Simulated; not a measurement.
# Si47C48: the cost of one run

Method: density functional theory, PAW datasets, plane waves.

## 1. Starting point

95 atoms (47 Si, 48 C); a = 9.234 Å, b = 10.663 Å, c = 10.076 Å, α = 90.00°, β = 90.00°, γ = 90.00°. All atoms were shaken off their sites by about 0.02 Å along each axis. Defect site 1: (0.333, 0.500, 0.500). Starting moments add up to 1 μB.

Steps to follow: (2) PBEsol relaxation at the single k point (¼, ¼, ¼), on 1 × NVIDIA H100 80GB HBM3 with 4 threads of AMD EPYC 7R13; (3) HSE06 single point at the single k point (¼, ¼, ¼), on 1 × NVIDIA H100 80GB HBM3 with 4 threads of AMD EPYC 7R13; (4) PBEsol band at the single k point (¼, ¼, ¼), on 1 × NVIDIA H100 80GB HBM3 with 4 threads of AMD EPYC 7R13; (5) HSE06 single point at the single k point (¼, ¼, ¼), on 1 × NVIDIA H100 80GB HBM3 with 4 threads of AMD EPYC 7R13.

## 2. Relaxing the atoms with PBEsol

in.yaml reads:

```yaml
crystal:
  lattice:
    - [9.234204, 0.000000, 0.000000]
    - [0.000000, 10.662740, 0.000000]
    - [0.000000, 0.000000, 10.075947]
  atoms:
    - { symbol: Si, position: [0.002145, 0.000857, 0.500560] }
    - { symbol: Si, position: [0.329760, 0.998201, 0.498988] }
    - { symbol: Si, position: [0.169459, 0.251635, 0.498733] }
    - { symbol: Si, position: [0.002475, 0.500114, 0.496436] }
    - { symbol: Si, position: [0.667127, 0.002263, 0.498438] }
    - { symbol: Si, position: [0.501442, 0.248814, 0.501945] }
    - { symbol: Si, position: [0.165190, 0.750786, 0.499511] }
    - { symbol: Si, position: [0.835752, 0.252595, 0.497782] }
    - { symbol: Si, position: [0.667851, 0.500012, 0.498623] }
    - { symbol: Si, position: [0.498351, 0.750177, 0.501805] }
    - { symbol: Si, position: [0.835666, 0.753202, 0.506209] }
    - { symbol: Si, position: [0.002016, 0.167270, 0.247787] }
    - { symbol: Si, position: [0.331755, 0.166824, 0.250200] }
    - { symbol: Si, position: [0.169520, 0.417004, 0.246690] }
    - { symbol: Si, position: [0.002607, 0.668138, 0.248627] }
    - { symbol: Si, position: [0.669734, 0.165542, 0.252591] }
    - { symbol: Si, position: [0.499008, 0.420795, 0.253738] }
    - { symbol: Si, position: [0.330534, 0.667615, 0.246529] }
    - { symbol: Si, position: [0.161678, 0.916303, 0.251770] }
    - { symbol: Si, position: [0.835419, 0.416282, 0.250940] }
    - { symbol: Si, position: [0.664752, 0.666703, 0.250166] }
    - { symbol: Si, position: [0.499427, 0.914693, 0.249884] }
    - { symbol: Si, position: [0.830734, 0.917941, 0.250369] }
    - { symbol: Si, position: [0.163728, 0.083061, 0.750370] }
    - { symbol: Si, position: [0.001634, 0.331857, 0.751916] }
    - { symbol: Si, position: [0.500749, 0.086083, 0.748593] }
    - { symbol: Si, position: [0.334584, 0.332467, 0.747662] }
    - { symbol: Si, position: [0.167490, 0.582164, 0.750353] }
    - { symbol: Si, position: [0.998976, 0.835238, 0.748897] }
    - { symbol: Si, position: [0.832413, 0.082541, 0.750123] }
    - { symbol: Si, position: [0.671498, 0.331798, 0.748955] }
    - { symbol: Si, position: [0.498113, 0.582199, 0.752739] }
    - { symbol: Si, position: [0.334544, 0.832251, 0.748220] }
    - { symbol: Si, position: [0.831106, 0.583402, 0.750359] }
    - { symbol: Si, position: [0.666826, 0.831376, 0.749064] }
    - { symbol: Si, position: [0.001149, 0.997551, 0.999170] }
    - { symbol: Si, position: [0.330253, 0.001773, 0.999349] }
    - { symbol: Si, position: [0.165951, 0.251779, 0.000585] }
    - { symbol: Si, position: [0.999779, 0.501173, 0.994926] }
    - { symbol: Si, position: [0.668489, 0.002112, 0.997323] }
    - { symbol: Si, position: [0.498789, 0.249477, 0.002929] }
    - { symbol: Si, position: [0.331346, 0.499392, 0.000426] }
    - { symbol: Si, position: [0.168444, 0.750354, 0.994965] }
    - { symbol: Si, position: [0.830814, 0.248354, 0.000117] }
    - { symbol: Si, position: [0.666181, 0.499036, 0.998592] }
    - { symbol: Si, position: [0.498961, 0.751164, 0.001740] }
    - { symbol: Si, position: [0.830307, 0.752865, 0.002830] }
    - { symbol: C, position: [0.996716, 0.999690, 0.185169] }
    - { symbol: C, position: [0.332901, 0.000070, 0.189444] }
    - { symbol: C, position: [0.166916, 0.253170, 0.189775] }
    - { symbol: C, position: [0.004528, 0.496263, 0.186503] }
    - { symbol: C, position: [0.666825, 0.999285, 0.187135] }
    - { symbol: C, position: [0.498892, 0.251601, 0.191722] }
    - { symbol: C, position: [0.331898, 0.500015, 0.185288] }
    - { symbol: C, position: [0.168027, 0.747717, 0.187537] }
    - { symbol: C, position: [0.832661, 0.250666, 0.188638] }
    - { symbol: C, position: [0.666615, 0.499798, 0.186400] }
    - { symbol: C, position: [0.502870, 0.752558, 0.184524] }
    - { symbol: C, position: [0.834062, 0.750213, 0.187312] }
    - { symbol: C, position: [0.001854, 0.997401, 0.688185] }
    - { symbol: C, position: [0.331995, 0.001551, 0.687846] }
    - { symbol: C, position: [0.169160, 0.250670, 0.687037] }
    - { symbol: C, position: [0.000740, 0.498475, 0.688562] }
    - { symbol: C, position: [0.666799, 0.003512, 0.687062] }
    - { symbol: C, position: [0.501831, 0.252671, 0.687815] }
    - { symbol: C, position: [0.337422, 0.498144, 0.686426], spin: 0.25 }
    - { symbol: C, position: [0.168594, 0.752739, 0.686765] }
    - { symbol: C, position: [0.833919, 0.249761, 0.689364] }
    - { symbol: C, position: [0.663197, 0.500516, 0.687153] }
    - { symbol: C, position: [0.497676, 0.751123, 0.686288] }
    - { symbol: C, position: [0.832261, 0.749108, 0.686534] }
    - { symbol: C, position: [0.996376, 0.166070, 0.437194] }
    - { symbol: C, position: [0.333348, 0.165609, 0.438911] }
    - { symbol: C, position: [0.168917, 0.421574, 0.440265], spin: 0.25 }
    - { symbol: C, position: [0.998819, 0.666110, 0.438885] }
    - { symbol: C, position: [0.666415, 0.170751, 0.435051] }
    - { symbol: C, position: [0.498623, 0.414160, 0.438536], spin: 0.25 }
    - { symbol: C, position: [0.332920, 0.666683, 0.436171], spin: 0.25 }
    - { symbol: C, position: [0.166788, 0.921622, 0.440073] }
    - { symbol: C, position: [0.836038, 0.421322, 0.433802] }
    - { symbol: C, position: [0.667335, 0.668685, 0.437221] }
    - { symbol: C, position: [0.502053, 0.916886, 0.435800] }
    - { symbol: C, position: [0.832323, 0.917864, 0.438843] }
    - { symbol: C, position: [0.169488, 0.082598, 0.939821] }
    - { symbol: C, position: [0.999518, 0.333709, 0.934996] }
    - { symbol: C, position: [0.503785, 0.084376, 0.936127] }
    - { symbol: C, position: [0.333068, 0.332530, 0.937610] }
    - { symbol: C, position: [0.165832, 0.582992, 0.940856] }
    - { symbol: C, position: [0.001298, 0.831277, 0.937000] }
    - { symbol: C, position: [0.834495, 0.085122, 0.939713] }
    - { symbol: C, position: [0.663943, 0.333686, 0.936001] }
    - { symbol: C, position: [0.498274, 0.581829, 0.940701] }
    - { symbol: C, position: [0.332906, 0.834769, 0.940056] }
    - { symbol: C, position: [0.834358, 0.582763, 0.937055] }
    - { symbol: C, position: [0.673889, 0.832550, 0.935711] }
  symmetry: { detect: false }
kpoints:
  mp_grid: { grid: [1, 1, 1], shift: [0.25, 0.25, 0.25] }
hamiltonian:
  xc: pbesol
total_charge: -1
magnetization:
  spin_polarized: true
scf:
  occupations: { method: fermi_dirac, width: 0.01 }
relax:
  f_tol: 0.03
  max_steps: 80
  escape_saddle: false
  adjacent_minimum: "off"
output:
  forces: true
  eigenvalues: true
  populations: true
  charged_corrections: { epsilon: 9.7 }
```

The run is started by

```sh
dft run in.yaml --threads 4 --pin off --max-ram 42750MiB --runs-dir r --events-out ev --progress --plain --backend cuda --devices 0, --max-vram 37GiB
```

What time and memory should one allow on 1 × NVIDIA H100 80GB HBM3 with 4 threads of AMD EPYC 7R13, shared host?

About 26 s, with a peak of 1.5 GiB on the host.
